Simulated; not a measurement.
# Mo3Ru: from a guess to a relaxed structure, part 4 of 4

Aim: relax a trial structure of Mo3Ru and see where it ends.

DFT PBE, scalar-relativistic, plane waves, PAW. Earlier steps stand in the parts before.

### 6 Variant: occupations.method methfessel_paxton, occupations.width 0.15, accuracy medium, ecutwfc left out

File input.yaml:

```yaml
crystal:
  lattice:
    - [2.7332479005, 0.0, 0.0]
    - [0.0, 3.9880426782, 0.0]
    - [0.0, 0.0, 5.6620933901]
  atoms:
    - { symbol: Mo, position: [0.5, 0.5, 0.2412145895] }
    - { symbol: Mo, position: [0.0, 0.0, 0.5] }
    - { symbol: Mo, position: [0.5, 0.5, 0.7587854105] }
    - { symbol: Ru, position: [0.0, 0.0, 0.0] }
kpoints:
  mp_grid: { grid: [16, 12, 8] }
hamiltonian:
  xc: pbe
scf:
  occupations: { method: methfessel_paxton, width: 0.15 }
output:
  forces: true
  eigenvalues: true
  stress: true
accuracy: medium
```

Launch:

```console
$ dft run input.yaml --threads 1 --pin off --max-ram 2560MiB --backend cpu --events-out ev --progress --plain --runs-dir out
```

The program printed (excerpt; [...] marks lines left out):

```text
Warning: RAYON_NUM_THREADS=1 ignored (pool sized by the plan → 1); use --threads N
[...]
Pseudopotentials: kind: paw
Pseudopotential: Mo, paw, valence charge 14, recommended cutoff 420 eV (normal), Mo.paw
Pseudopotential: Ru, paw, valence charge 16, recommended cutoff 420 eV (normal), Ru.paw
Functional definition: PBE
[...]
Crystal: 4 atoms, lattice volume = 61.719 Å³
[...]
--- Forces (eV/Å), atoms counted from 1 ---
  atom   1  Mo     0.00000000    -0.00000000     0.00274076
  atom   2  Mo     0.00000000     0.00000000     0.00000000
  atom   3  Mo     0.00000000     0.00000000    -0.00274076
  atom   4  Ru     0.00000000     0.00000000     0.00000000
[...]
--- Stress (GPa, compression-positive) ---
       -0.080181       0.000000      -0.000000
        0.000000       0.006520       0.000000
       -0.000000       0.000000       0.004497
  P = ⅓ Tr σ = -0.0231 GPa (-0.231 kbar)
--- Band table (eV; the first three rows and the last of 315) ---
[...]
```

It took 51 s on 1 thread of Intel Xeon at 2.50GHz (Skylake/Cascade Lake), shared host; peak memory 0.71 GiB.

```csv
run,ending,energy change,pressure (GPa),gap (eV),force (eV/Å),cycles,time
step 5,converged,0,0.0,0.00,0.00,-,7.2 min
variant,converged,0.0 meV/atom (σ→0),0.0,0.00,0.00,6,51 s
```

Changing the smearing and accuracy level leaves the energy as it was (0.0 meV/atom).

### 7 What came out

The summary covers parts 1 to 4. Changes of volume or cell count from the first structure of part 1.

```
                              quantity                                                                      value
symmetry at the end (tolerance 0.05 Å)                                                  space group Pmmm (No. 47)
                     conventional cell  a = 2.733 Å, b = 3.988 Å, c = 5.662 Å, α = 90.00°, β = 90.00°, γ = 90.00°
                                volume                                                              15.43 Å³/atom
              energy over the elements                                                              +0.24 eV/atom
                       gap on the mesh                                                               none (metal)
```

**Reading.** The space group Pmmm (No. 47) is kept, and the volume per atom shrinks by 8.3 % from the first guess. The formation energy is positive, so the separate elements lie lower. No finished test with a distortion of lower symmetry is shown, so the end may be a saddle point. Other magnetic orders were not searched.
